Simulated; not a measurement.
# Hg2ClO: a short molecular-dynamics run

What does Hg2ClO do over 40 steps of 1 fs at constant energy, with velocities drawn for 300 K? The cell is a randomly packed cell of 16 atoms, taken as it stands, without a relaxation.

All numbers below are computed with an electronic-structure code (DFT PBE, plane waves, PAW, scalar-relativistic, no spin polarisation).

## 1. The structure to begin with

The cell holds 16 atoms (Cl4Hg8O4): a = 6.108 Å, b = 7.932 Å, c = 7.048 Å, α = 99.25°, β = 90.01°, γ = 95.31°.

Structure file:

```cif
data_structure
_symmetry_space_group_name_H-M 'P 1'
_symmetry_Int_Tables_number 1
_cell_length_a 6.1080
_cell_length_b 7.9316
_cell_length_c 7.0481
_cell_angle_alpha 99.247
_cell_angle_beta 90.015
_cell_angle_gamma 95.310
_cell_volume 335.53
loop_
_atom_site_label
_atom_site_type_symbol
_atom_site_fract_x
_atom_site_fract_y
_atom_site_fract_z
_atom_site_occupancy
Hg1 Hg 0.13466 0.60365 0.17393 1
Hg2 Hg 0.39021 0.36013 0.90773 1
Hg3 Hg 0.62155 0.02507 0.49456 1
Hg4 Hg 0.15372 0.98801 0.21619 1
Hg5 Hg 0.80603 0.58463 0.84183 1
Hg6 Hg 0.99430 0.80039 0.55052 1
Hg7 Hg 0.58094 0.90781 0.00259 1
Hg8 Hg 0.52100 0.63799 0.46424 1
O1 O 0.71818 0.47718 0.16737 1
O2 O 0.28457 0.70514 0.77224 1
O3 O 0.04779 0.28970 0.20794 1
O4 O 0.13453 0.45671 0.65437 1
Cl1 Cl 0.36210 0.29126 0.43721 1
Cl2 Cl 0.80305 0.36625 0.46453 1
Cl3 Cl 0.07275 0.15611 0.65982 1
Cl4 Cl 0.80042 0.22904 0.94179 1
```

## 2. Molecular dynamics

The input, input.yaml:

```yaml
crystal:
  lattice:
    - [6.070371, -0.628161, 0.251527]
    - [0.071852, 7.927641, 0.238466]
    - [-0.426375, -1.337071, 6.906956]
  atoms:
    - { symbol: Hg, position: [0.13466, 0.60365, 0.173929] }
    - { symbol: Hg, position: [0.390206, 0.360126, 0.907735] }
    - { symbol: Hg, position: [0.621546, 0.025073, 0.494561] }
    - { symbol: Hg, position: [0.153722, 0.988008, 0.216186] }
    - { symbol: Hg, position: [0.806031, 0.58463, 0.841825] }
    - { symbol: Hg, position: [0.994302, 0.800395, 0.55052] }
    - { symbol: Hg, position: [0.580941, 0.907811, 0.00259] }
    - { symbol: Hg, position: [0.521, 0.637993, 0.464242] }
    - { symbol: O, position: [0.718184, 0.477176, 0.167375] }
    - { symbol: O, position: [0.284572, 0.705144, 0.772237] }
    - { symbol: O, position: [0.047788, 0.289699, 0.207939] }
    - { symbol: O, position: [0.13453, 0.456712, 0.654372] }
    - { symbol: Cl, position: [0.362099, 0.291258, 0.437213] }
    - { symbol: Cl, position: [0.803052, 0.36625, 0.464534] }
    - { symbol: Cl, position: [0.072751, 0.156109, 0.65982] }
    - { symbol: Cl, position: [0.800424, 0.229043, 0.941786] }
kpoints:
  mp_grid: { grid: [3, 2, 2] }
magnetization:
  spin_polarized: false
scf:
  occupations: { method: gaussian, width: 0.1 }
  initial_density: { chi_scale: 0.1 }
  mixing: { algorithm: msr1, beta: 0.2 }
hamiltonian:
  pseudopotentials: { kind: paw }
  xc: pbe
basis:
  ecutwfc: 420
  ecutrho_ratio: 6
md:
  timestep: 1.0
  n_steps: 40
  ensemble: nve
  temperature: 300.0
  initial_velocities: maxwell_boltzmann
  seed: 777735
```

Command:

```
> dft run input.yaml --threads 2 --pin off --max-ram 2560MiB --backend cpu --events-out ev --progress --plain --runs-dir out
```

The program printed:

```text
Warning: md: disabling space-group detection — thermal motion breaks the input geometry's symmetry, so no spatial operation reduces the k-mesh or symmetrises the density; time reversal is kept, so that k and −k are solved as one point where they differ and the mesh holds both, and exact exchange and, on two spinor components, a DFT+U term hold to it where the run has them: on two components no moment then forms, and a state that bears one, which a typed moment (crystal.atoms[].spin; refused beside efield: under a hybrid functional) reaches, can lie lower, under hf by electronvolts; crystal.symmetry.detect: false (a key that needs symmetry detection or time reversal refuses this as the deck is read) with time_reversal: false beside it drops time reversal too
Warning: RAYON_NUM_THREADS=2 ignored (pool sized by the plan → 2); use --threads N
Engine: dft, aarch64-unknown-linux-gnu
Pseudopotentials: kind: paw
Pseudopotential: Hg, paw, valence charge 20, recommended cutoff 420 eV (normal), Hg.paw
Pseudopotential: O, paw, valence charge 6, recommended cutoff 420 eV (normal), O.paw
Pseudopotential: Cl, paw, valence charge 7, recommended cutoff 420 eV (normal), Cl.paw
Functional definition: PBE
  parameter kappa = 0.804
  parameter beta = 0.06672455060314922
  exchange = pbe_x(kappa = kappa, mu = beta*pi^2/3)
  correlation = pbe_c(beta = beta)
Crystal: 16 atoms, lattice volume = 335.526 Å³
Basis set: ecut = 420 eV, 6571 PW (Γ), exchange–correlation on 108×144×120 points (8 copies of the dense FFT grid, shifted against one another)
Bands: 128, of which v1, the nominal top of the filled ones, is band 106 counted from 1 (105 counted from 0)
Symmetry: 1 space group operations
k-points: 8 of 12 (time reversal used)
Non-local potential: Hg, projectors of the file, l = 0: 3, l = 1: 2, l = 2: 2, l = 3: 1
Non-local potential: O, projectors of the file, l = 0: 2, l = 1: 2, l = 2: 1
Non-local potential: Cl, projectors of the file, l = 0: 2, l = 1: 2, l = 2: 2
PAW form: soft (Blöchl's): semilocal exchange-correlation on the pseudo side does not see the compensation charge
PAW one-centre angular grid: Hg, 590 points (default); XC on 64 Gauss nodes
PAW one-centre angular grid: O, 110 points (default); XC on 64 Gauss nodes
PAW one-centre angular grid: Cl, 110 points (default); XC on 64 Gauss nodes
Initial density: superposition of atomic densities (chi_scale 0.1, normalization cell, long waves kept whole (reshape's long-wave potential 1.28 eV rms))
Initial wavefunctions: pseudopotential atomic-orbital guess
Functional: x = pbe(κ = 0.804, μ = 0.2195149727645171), c = pbe(β = 0.06672455060314922)
SCF iter   1: F=—  HF=-117117.123151 eV  |F-HF|=—  |Δ(HF+E_count)|=         —  Δρ=1.79e-1  dr2=3.55e2  ethr=3.10e-3  ⟨swp⟩=6.2  Hψ=3761  notcnv=0  defer=11
preconditioner: auto → LDOS  [metal: Δε(μ)=0.061 eV  Ē_g=11.093 eV  σ=0.100 eV  W_gap=0.34  n_scr=92 (ndim 8)  ℏωp=24.7 eV  f_vac=0.054  D(μ)=9.21/eV (n_scr^D=62)  β=0.2 kept]
SCF iter   2: F=—  HF=-117099.452086 eV  |F-HF|=—  |Δ(HF+E_count)|=    1.77e1  Δρ=1.31e-1  dr2=1.97e2  ethr=3.10e-3  ⟨swp⟩=2.6  Hψ=1652  notcnv=0  defer=98
SCF iter   3: F=—  HF=-117079.849558 eV  |F-HF|=—  |Δ(HF+E_count)|=    1.96e1  Δρ=7.13e-2  dr2=1.99e1  ethr=3.10e-3  ⟨swp⟩=3.1  Hψ=2269  notcnv=0  defer=117
SCF iter   4: F=—  HF=-117078.135554 eV  |F-HF|=—  |Δ(HF+E_count)|=    1.71e0  Δρ=2.07e-2  dr2=2.70e0  ethr=3.10e-3  ⟨swp⟩=2.5  Hψ=1544  notcnv=0  defer=108
SCF iter   5: F=—  HF=-117077.833889 eV  |F-HF|=—  |Δ(HF+E_count)|=   3.02e-1  Δρ=8.70e-3  dr2=5.60e-1  ethr=1.27e-3  ⟨swp⟩=2.0  Hψ=979  notcnv=0  defer=108
SCF iter   6: F=—  HF=-117077.777776 eV  |F-HF|=—  |Δ(HF+E_count)|=   5.61e-2  Δρ=4.49e-3  dr2=1.19e-1  ethr=2.64e-4  ⟨swp⟩=1.1  Hψ=1185  notcnv=0  defer=108
SCF iter   7: F=—  HF=-117077.768992 eV  |F-HF|=—  |Δ(HF+E_count)|=   8.78e-3  Δρ=1.90e-3  dr2=1.84e-2  ethr=5.61e-5  ⟨swp⟩=2.6  Hψ=1298  notcnv=0  defer=108
SCF iter   8: F=—  HF=-117077.767661 eV  |F-HF|=—  |Δ(HF+E_count)|=   1.33e-3  Δρ=5.81e-4  dr2=1.54e-3  ethr=8.69e-6  ⟨swp⟩=1.6  Hψ=949  notcnv=0  defer=108
SCF iter   9: F=—  HF=-117077.767588 eV  |F-HF|=—  |Δ(HF+E_count)|=   7.36e-5  Δρ=2.02e-4  dr2=2.17e-4  ethr=7.26e-7  ⟨swp⟩=2.0  Hψ=1110  notcnv=0  defer=108
SCF iter  10: F=—  HF=-117077.767529 eV  |F-HF|=—  |Δ(HF+E_count)|=   5.85e-5  Δρ=9.86e-5  dr2=4.72e-5  ethr=1.02e-7  ⟨swp⟩=2.0  Hψ=1425  notcnv=0  defer=108
SCF iter  11: F=—  HF=-117077.767535 eV  |F-HF|=—  |Δ(HF+E_count)|=   5.88e-6  Δρ=3.62e-5  dr2=7.02e-6  ethr=2.23e-8  ⟨swp⟩=2.8  Hψ=1438  notcnv=0  defer=108
SCF iter  12: F=—  HF=-117077.767902 eV  |F-HF|=—  |Δ(HF+E_count)|=   3.67e-4  Δρ=1.55e-5  dr2=1.19e-6  ethr=3.31e-9  ⟨swp⟩=2.0  Hψ=1428  notcnv=0  defer=108
SCF iter  13: F=—  HF=-117077.767902 eV  |F-HF|=—  |Δ(HF+E_count)|=   7.85e-8  Δρ=4.77e-6  dr2=1.15e-7  ethr=5.60e-10  ⟨swp⟩=2.1  Hψ=1427  notcnv=0  defer=108
SCF iter  14: F=—  HF=-117077.767902 eV  |F-HF|=—  |Δ(HF+E_count)|=   4.48e-9  Δρ=1.86e-6  dr2=2.15e-8  ethr=5.43e-11  ⟨swp⟩=2.0  Hψ=1434  notcnv=0  defer=108
SCF iter  15: F=-117077.767902 eV  HF=-117077.767902 eV  |F-HF|=1.70e-9  |Δ(HF+E_count)|=   1.24e-9  Δρ=6.27e-7  dr2=2.33e-9  ethr=7.55e-12  ⟨swp⟩=3.0  Hψ=2672  notcnv=0
SCF 1 converged in 15 iterations: F = -117077.767902 eV  dr2 = 2.33e-9
md step     0: t =     0.00 fs  T =   300.0 K  F+E_penalty+E_count = -117077.76790235 eV  E_kin = 0.581670 eV  conserved = -117077.18623235 eV  (15 SCF iters)
Initial density: handed on by an earlier stage of this run
Initial wavefunctions: those handed on with the density
iter 1 solved again at ethr=6.71e-6 eV; its pass at ethr=3.10e-3 eV (dr2=1.42e-2 eV) is discarded
SCF iter   1: F=—  HF=-117077.779927 eV  |F-HF|=—  |Δ(HF+E_count)|=         —  Δρ=1.59e-3  dr2=1.54e-2  ethr=6.71e-6  ⟨swp⟩=3.0  Hψ=4748  notcnv=0
preconditioner: auto → LDOS  [metal: Δε(μ)=0.055 eV  Ē_g=10.242 eV  σ=0.100 eV  W_gap=0.29  n_scr=92 (ndim 8)  ℏωp=24.7 eV  f_vac=0.050  D(μ)=12.64/eV (n_scr^D=100)  β=0.2 kept]
SCF iter   2: F=—  HF=-117077.779355 eV  |F-HF|=—  |Δ(HF+E_count)|=   5.72e-4  Δρ=1.21e-3  dr2=9.75e-3  ethr=6.71e-6  ⟨swp⟩=1.0  Hψ=1024  notcnv=0
SCF iter   3: F=—  HF=-117077.778512 eV  |F-HF|=—  |Δ(HF+E_count)|=   8.43e-4  Δρ=2.74e-4  dr2=4.69e-4  ethr=4.60e-6  ⟨swp⟩=1.0  Hψ=1024  notcnv=0
SCF iter   4: F=—  HF=-117077.778481 eV  |F-HF|=—  |Δ(HF+E_count)|=   3.11e-5  Δρ=7.77e-5  dr2=3.00e-5  ethr=2.21e-7  ⟨swp⟩=1.2  Hψ=1026  notcnv=0
SCF iter   5: F=—  HF=-117077.778502 eV  |F-HF|=—  |Δ(HF+E_count)|=   2.11e-5  Δρ=3.59e-5  dr2=6.67e-6  ethr=1.41e-8  ⟨swp⟩=2.0  Hψ=1083  notcnv=0
SCF iter   6: F=—  HF=-117077.778843 eV  |F-HF|=—  |Δ(HF+E_count)|=   3.41e-4  Δρ=1.52e-5  dr2=1.35e-6  ethr=3.15e-9  ⟨swp⟩=1.8  Hψ=1274  notcnv=0
SCF iter   7: F=—  HF=-117077.778842 eV  |F-HF|=—  |Δ(HF+E_count)|=   1.47e-7  Δρ=5.25e-6  dr2=1.47e-7  ethr=6.38e-10  ⟨swp⟩=1.4  Hψ=1040  notcnv=0
SCF iter   8: F=—  HF=-117077.778842 eV  |F-HF|=—  |Δ(HF+E_count)|=   9.92e-9  Δρ=1.83e-6  dr2=1.92e-8  ethr=6.93e-11  ⟨swp⟩=2.0  Hψ=1058  notcnv=0
SCF iter   9: F=-117077.778842 eV  HF=-117077.778842 eV  |F-HF|=2.07e-9  |Δ(HF+E_count)|=   1.57e-9  Δρ=6.83e-7  dr2=2.42e-9  ethr=7.55e-12  ⟨swp⟩=3.9  Hψ=2651  notcnv=0
SCF 2 converged in 9 iterations: F = -117077.778842 eV  dr2 = 2.42e-9
md step     1: t =     1.00 fs  T =   305.6 K  F+E_penalty+E_count = -117077.77884240 eV  E_kin = 0.592610 eV  conserved = -117077.18623239 eV  (9 SCF iters)
```

## 3. The output, continued

Output, continued:

```text
iter 1 solved again at ethr=7.60e-6 eV; its pass at ethr=3.10e-3 eV (dr2=1.61e-2 eV) is discarded
SCF iter   1: F=—  HF=-117077.800687 eV  |F-HF|=—  |Δ(HF+E_count)|=         —  Δρ=1.66e-3  dr2=1.73e-2  ethr=7.60e-6  ⟨swp⟩=2.4  Hψ=3710  notcnv=0
preconditioner: auto → LDOS  [metal: Δε(μ)=0.054 eV  Ē_g=10.242 eV  σ=0.100 eV  W_gap=0.29  n_scr=92 (ndim 8)  ℏωp=24.7 eV  f_vac=0.050  D(μ)=12.70/eV (n_scr^D=100)  β=0.2 kept]
SCF iter   2: F=—  HF=-117077.800103 eV  |F-HF|=—  |Δ(HF+E_count)|=   5.84e-4  Δρ=1.27e-3  dr2=1.10e-2  ethr=7.60e-6  ⟨swp⟩=1.0  Hψ=1024  notcnv=0
SCF iter   3: F=—  HF=-117077.799199 eV  |F-HF|=—  |Δ(HF+E_count)|=   9.04e-4  Δρ=2.90e-4  dr2=5.23e-4  ethr=5.18e-6  ⟨swp⟩=1.0  Hψ=1024  notcnv=0
SCF iter   4: F=—  HF=-117077.799166 eV  |F-HF|=—  |Δ(HF+E_count)|=   3.32e-5  Δρ=8.57e-5  dr2=3.61e-5  ethr=2.47e-7  ⟨swp⟩=1.0  Hψ=1024  notcnv=0
SCF iter   5: F=—  HF=-117077.799174 eV  |F-HF|=—  |Δ(HF+E_count)|=   8.32e-6  Δρ=4.15e-5  dr2=8.52e-6  ethr=1.70e-8  ⟨swp⟩=2.1  Hψ=1197  notcnv=0
SCF iter   6: F=—  HF=-117077.799501 eV  |F-HF|=—  |Δ(HF+E_count)|=   3.27e-4  Δρ=1.74e-5  dr2=1.71e-6  ethr=4.02e-9  ⟨swp⟩=1.2  Hψ=1097  notcnv=0
SCF iter   7: F=—  HF=-117077.799501 eV  |F-HF|=—  |Δ(HF+E_count)|=   1.82e-7  Δρ=6.08e-6  dr2=1.90e-7  ethr=8.06e-10  ⟨swp⟩=1.4  Hψ=1032  notcnv=0
SCF iter   8: F=—  HF=-117077.799501 eV  |F-HF|=—  |Δ(HF+E_count)|=   1.53e-8  Δρ=2.28e-6  dr2=2.77e-8  ethr=8.98e-11  ⟨swp⟩=2.0  Hψ=1054  notcnv=0
SCF iter   9: F=-117077.799501 eV  HF=-117077.799501 eV  |F-HF|=2.88e-9  |Δ(HF+E_count)|=   2.33e-9  Δρ=8.47e-7  dr2=3.44e-9  ethr=7.55e-12  ⟨swp⟩=4.0  Hψ=2873  notcnv=0
SCF 3 converged in 9 iterations: F = -117077.799501 eV  dr2 = 3.44e-9
md step     2: t =     2.00 fs  T =   316.3 K  F+E_penalty+E_count = -117077.79950114 eV  E_kin = 0.613271 eV  conserved = -117077.18623056 eV  (9 SCF iters)
[... from here on, the SCF cycles and remarks between the steps are left out ...]
md step     3: t =     3.00 fs  T =   332.0 K  F+E_penalty+E_count = -117077.82991625 eV  E_kin = 0.643690 eV  conserved = -117077.18622667 eV  (9 SCF iters)
md step     4: t =     4.00 fs  T =   352.7 K  F+E_penalty+E_count = -117077.87016001 eV  E_kin = 0.683939 eV  conserved = -117077.18622075 eV  (9 SCF iters)
md step     5: t =     5.00 fs  T =   378.6 K  F+E_penalty+E_count = -117077.92033895 eV  E_kin = 0.734126 eV  conserved = -117077.18621307 eV  (4 SCF iters)
md step     6: t =     6.00 fs  T =   409.7 K  F+E_penalty+E_count = -117077.98059243 eV  E_kin = 0.794389 eV  conserved = -117077.18620377 eV  (4 SCF iters)
md step     7: t =     7.00 fs  T =   446.1 K  F+E_penalty+E_count = -117078.05109053 eV  E_kin = 0.864898 eV  conserved = -117077.18619276 eV  (4 SCF iters)
md step     8: t =     8.00 fs  T =   487.8 K  F+E_penalty+E_count = -117078.13203284 eV  E_kin = 0.945853 eV  conserved = -117077.18618016 eV  (3 SCF iters)
md step     9: t =     9.00 fs  T =   535.1 K  F+E_penalty+E_count = -117078.22364887 eV  E_kin = 1.037482 eV  conserved = -117077.18616638 eV  (4 SCF iters)
md step    10: t =    10.00 fs  T =   588.0 K  F+E_penalty+E_count = -117078.32620075 eV  E_kin = 1.140050 eV  conserved = -117077.18615101 eV  (9 SCF iters)
md step    11: t =    11.00 fs  T =   646.7 K  F+E_penalty+E_count = -117078.43998713 eV  E_kin = 1.253854 eV  conserved = -117077.18613358 eV  (5 SCF iters)
md step    12: t =    12.00 fs  T =   711.3 K  F+E_penalty+E_count = -117078.56534544 eV  E_kin = 1.379231 eV  conserved = -117077.18611448 eV  (5 SCF iters)
md step    13: t =    13.00 fs  T =   782.2 K  F+E_penalty+E_count = -117078.70264595 eV  E_kin = 1.516550 eV  conserved = -117077.18609563 eV  (4 SCF iters)
md step    14: t =    14.00 fs  T =   859.3 K  F+E_penalty+E_count = -117078.85226756 eV  E_kin = 1.666185 eV  conserved = -117077.18608212 eV  (5 SCF iters)
md step    15: t =    15.00 fs  T =   943.0 K  F+E_penalty+E_count = -117079.01454042 eV  E_kin = 1.828458 eV  conserved = -117077.18608234 eV  (4 SCF iters)
md step    16: t =    16.00 fs  T =  1033.3 K  F+E_penalty+E_count = -117079.18963841 eV  E_kin = 2.003530 eV  conserved = -117077.18610866 eV  (4 SCF iters)
md step    17: t =    17.00 fs  T =  1130.1 K  F+E_penalty+E_count = -117079.37740494 eV  E_kin = 2.191226 eV  conserved = -117077.18617913 eV  (4 SCF iters)
md step    18: t =    18.00 fs  T =  1233.1 K  F+E_penalty+E_count = -117079.57710468 eV  E_kin = 2.390786 eV  conserved = -117077.18631886 eV  (5 SCF iters)
md step    19: t =    19.00 fs  T =  1341.3 K  F+E_penalty+E_count = -117079.78710904 eV  E_kin = 2.600556 eV  conserved = -117077.18655270 eV  (4 SCF iters)
md step    20: t =    20.00 fs  T =  1453.2 K  F+E_penalty+E_count = -117080.00454273 eV  E_kin = 2.817638 eV  conserved = -117077.18690494 eV  (10 SCF iters)
md step    21: t =    21.00 fs  T =  1566.6 K  F+E_penalty+E_count = -117080.22491700 eV  E_kin = 3.037509 eV  conserved = -117077.18740812 eV  (5 SCF iters)
md step    22: t =    22.00 fs  T =  1678.1 K  F+E_penalty+E_count = -117080.44169902 eV  E_kin = 3.253583 eV  conserved = -117077.18811648 eV  (5 SCF iters)
md step    23: t =    23.00 fs  T =  1782.7 K  F+E_penalty+E_count = -117080.64564504 eV  E_kin = 3.456535 eV  conserved = -117077.18911034 eV  (6 SCF iters)
md step    24: t =    24.00 fs  T =  1874.0 K  F+E_penalty+E_count = -117080.82394331 eV  E_kin = 3.633505 eV  conserved = -117077.19043849 eV  (6 SCF iters)
md step    25: t =    25.00 fs  T =  1943.3 K  F+E_penalty+E_count = -117080.95995842 eV  E_kin = 3.767958 eV  conserved = -117077.19200057 eV  (6 SCF iters)
md step    26: t =    26.00 fs  T =  1981.4 K  F+E_penalty+E_count = -117081.03519058 eV  E_kin = 3.841787 eV  conserved = -117077.19340336 eV  (6 SCF iters)
md step    27: t =    27.00 fs  T =  1981.3 K  F+E_penalty+E_count = -117081.03541877 eV  E_kin = 3.841570 eV  conserved = -117077.19384876 eV  (7 SCF iters)
md step    28: t =    28.00 fs  T =  1944.4 K  F+E_penalty+E_count = -117080.96229247 eV  E_kin = 3.770031 eV  conserved = -117077.19226103 eV  (6 SCF iters)
md step    29: t =    29.00 fs  T =  1887.5 K  F+E_penalty+E_count = -117080.84771947 eV  E_kin = 3.659639 eV  conserved = -117077.18808072 eV  (6 SCF iters)
md step    30: t =    30.00 fs  T =  1844.5 K  F+E_penalty+E_count = -117080.75908904 eV  E_kin = 3.576381 eV  conserved = -117077.18270797 eV  (11 SCF iters)
md step    31: t =    31.00 fs  T =  1855.1 K  F+E_penalty+E_count = -117080.77655936 eV  E_kin = 3.596832 eV  conserved = -117077.17972721 eV  (6 SCF iters)
md step    32: t =    32.00 fs  T =  1939.9 K  F+E_penalty+E_count = -117080.94301160 eV  E_kin = 3.761280 eV  conserved = -117077.18173179 eV  (6 SCF iters)
md step    33: t =    33.00 fs  T =  2085.0 K  F+E_penalty+E_count = -117081.22975842 eV  E_kin = 4.042646 eV  conserved = -117077.18711243 eV  (6 SCF iters)
md step    34: t =    34.00 fs  T =  2251.7 K  F+E_penalty+E_count = -117081.55791185 eV  E_kin = 4.365870 eV  conserved = -117077.19204229 eV  (6 SCF iters)
md step    35: t =    35.00 fs  T =  2401.5 K  F+E_penalty+E_count = -117081.85071717 eV  E_kin = 4.656348 eV  conserved = -117077.19436951 eV  (6 SCF iters)
md step    36: t =    36.00 fs  T =  2512.6 K  F+E_penalty+E_count = -117082.06605459 eV  E_kin = 4.871748 eV  conserved = -117077.19430668 eV  (6 SCF iters)
md step    37: t =    37.00 fs  T =  2580.7 K  F+E_penalty+E_count = -117082.19658472 eV  E_kin = 5.003626 eV  conserved = -117077.19295879 eV  (6 SCF iters)
md step    38: t =    38.00 fs  T =  2611.9 K  F+E_penalty+E_count = -117082.25544617 eV  E_kin = 5.064218 eV  conserved = -117077.19122809 eV  (6 SCF iters)
md step    39: t =    39.00 fs  T =  2616.7 K  F+E_penalty+E_count = -117082.26317183 eV  E_kin = 5.073571 eV  conserved = -117077.18960120 eV  (6 SCF iters)
iter 1 solved again at ethr=2.56e-5 eV; its pass at ethr=3.10e-3 eV (dr2=5.43e-2 eV) is discarded
SCF iter   1: F=—  HF=-117082.248006 eV  |F-HF|=—  |Δ(HF+E_count)|=         —  Δρ=5.42e-3  dr2=5.26e-2  ethr=2.56e-5  ⟨swp⟩=1.1  Hψ=4257  notcnv=0
preconditioner: auto → LDOS  [metal: Δε(μ)=0.030 eV  Ē_g=10.789 eV  σ=0.100 eV  W_gap=0.17  n_scr=92 (ndim 8)  ℏωp=24.7 eV  f_vac=0.048  D(μ)=9.48/eV (n_scr^D=64)  β=0.2 kept]
SCF iter   2: F=—  HF=-117082.243867 eV  |F-HF|=—  |Δ(HF+E_count)|=   4.14e-3  Δρ=4.22e-3  dr2=3.19e-2  ethr=2.48e-5  ⟨swp⟩=1.0  Hψ=1024  notcnv=0
SCF iter   3: F=—  HF=-117082.239821 eV  |F-HF|=—  |Δ(HF+E_count)|=   4.05e-3  Δρ=7.63e-4  dr2=1.88e-3  ethr=1.50e-5  ⟨swp⟩=2.0  Hψ=1616  notcnv=0
SCF iter   4: F=—  HF=-117082.239719 eV  |F-HF|=—  |Δ(HF+E_count)|=   1.02e-4  Δρ=2.59e-4  dr2=2.71e-4  ethr=8.87e-7  ⟨swp⟩=1.0  Hψ=1024  notcnv=0
SCF iter   5: F=—  HF=-117082.239796 eV  |F-HF|=—  |Δ(HF+E_count)|=   7.64e-5  Δρ=1.32e-4  dr2=6.41e-5  ethr=1.28e-7  ⟨swp⟩=1.2  Hψ=1026  notcnv=0
SCF iter   6: F=—  HF=-117082.239792 eV  |F-HF|=—  |Δ(HF+E_count)|=   3.67e-6  Δρ=5.22e-5  dr2=1.10e-5  ethr=3.03e-8  ⟨swp⟩=2.0  Hψ=1134  notcnv=0
SCF iter   7: F=—  HF=-117082.240100 eV  |F-HF|=—  |Δ(HF+E_count)|=   3.08e-4  Δρ=2.09e-5  dr2=1.76e-6  ethr=5.19e-9  ⟨swp⟩=2.0  Hψ=1128  notcnv=0
SCF iter   8: F=—  HF=-117082.240099 eV  |F-HF|=—  |Δ(HF+E_count)|=   1.03e-7  Δρ=8.74e-6  dr2=2.99e-7  ethr=8.28e-10  ⟨swp⟩=3.0  Hψ=1645  notcnv=0
SCF iter   9: F=—  HF=-117082.240099 eV  |F-HF|=—  |Δ(HF+E_count)|=   1.89e-8  Δρ=3.19e-6  dr2=4.40e-8  ethr=1.41e-10  ⟨swp⟩=3.0  Hψ=1640  notcnv=0
SCF iter  10: F=-117082.240099 eV  HF=-117082.240099 eV  |F-HF|=6.69e-9  |Δ(HF+E_count)|=   3.78e-9  Δρ=1.44e-6  dr2=8.21e-9  ethr=7.55e-12  ⟨swp⟩=4.0  Hψ=3137  notcnv=0
SCF 41 converged in 10 iterations: F = -117082.240099 eV  dr2 = 8.21e-9
md step    40: t =    40.00 fs  T =  2605.5 K  F+E_penalty+E_count = -117082.24009941 eV  E_kin = 5.051831 eV  conserved = -117077.18826857 eV  (10 SCF iters)
SCF converged after 10 iterations
Free energy (F): -117082.240099 eV
Harris-Foulkes:  -117082.240099 eV  (|F-HF|=6.69e-9)
Internal energy: -117082.192769 eV  (E = F + TS)
E sigma→0 (E₀):  -117082.216434 eV
Entropy (-TS):   -0.047330 eV (-2.958 meV/atom)
Fermi energy:    9.284895 eV
--- Per-component energies (eV) ---
  E_band       = -3797.311606
  E_kinetic    = 6154.283775
  E_local      = -27463.596827  (includes V_loc(G=0)·N_el)
  E_nonlocal   = 897.086990
  E_hartree    = 11610.777568
  E_xc         = -2476.085982
  E_vxc        = -2948.104930  (∫ρ·V_xc dr)
  E_paw        = -82821.870942  (= ΣΔE_a)
  E_vpaw       = -3658.539160  (= ΣTr[D̂ρ^β])
  E_aug_tail   = 0.003137  (compensation charges beyond the density's cutoff)
  E_ewald      = -22982.790489
  E_smearing   = -0.047330  (= −TS)
  E_closure    = -0.000000  (closes the sum)
  Σ components = -117082.240099   (vs F -117082.240099, Δ=0.00e0)
--- Forces (eV/Å), atoms counted from 1 ---
  atom   1  Hg    -0.48726569    -0.17306902     0.30987204
  atom   2  Hg    -0.43622859     0.12395290     0.70044788
  atom   3  Hg    -0.13543464    -0.45942052    -0.19472388
  atom   4  Hg     0.08286282     0.09958550    -0.50561164
  atom   5  Hg    -2.09016288     0.78124434     1.14546564
  atom   6  Hg    -0.67803795    -0.93816869    -0.86121883
  atom   7  Hg    -0.21507739    -0.62668053     0.08383889
  atom   8  Hg     0.77276589     1.09000389    -0.92012499
  atom   9  O     -0.03001449     0.25698568    -0.24878122
  atom  10  O     -1.11978324    -0.81815882     0.94141724
  atom  11  O      1.10136623    -0.20353451     0.12302693
  atom  12  O      3.41206925     0.18678051    -0.41202446
  atom  13  Cl    -0.81992838    -0.18325011    -1.38914002
  atom  14  Cl     0.20962158    -0.38124957     0.27098437
  atom  15  Cl     1.04858811     0.99368831     0.83331231
  atom  16  Cl    -0.61530623     0.25133683     0.12322844
  max |Σ_I F_I| component: 4.62e-5 eV/Å
--- MD trajectory: 40 steps, t = 0.0 → 40.0 fs ---
  final state: T = 2605.5 K   F+E_penalty+E_count = -117082.24009941 eV   E_kin = 5.051831 eV
  conserved energy: peak-to-peak 1.464e-2 eV (9.151e-4 eV/atom) over 40.0 fs
```

Wall time 8.2 min (2 threads of an Arm CPU, shared host); peak memory 1.1 GiB.

(Part 1 of 2 ends here.)
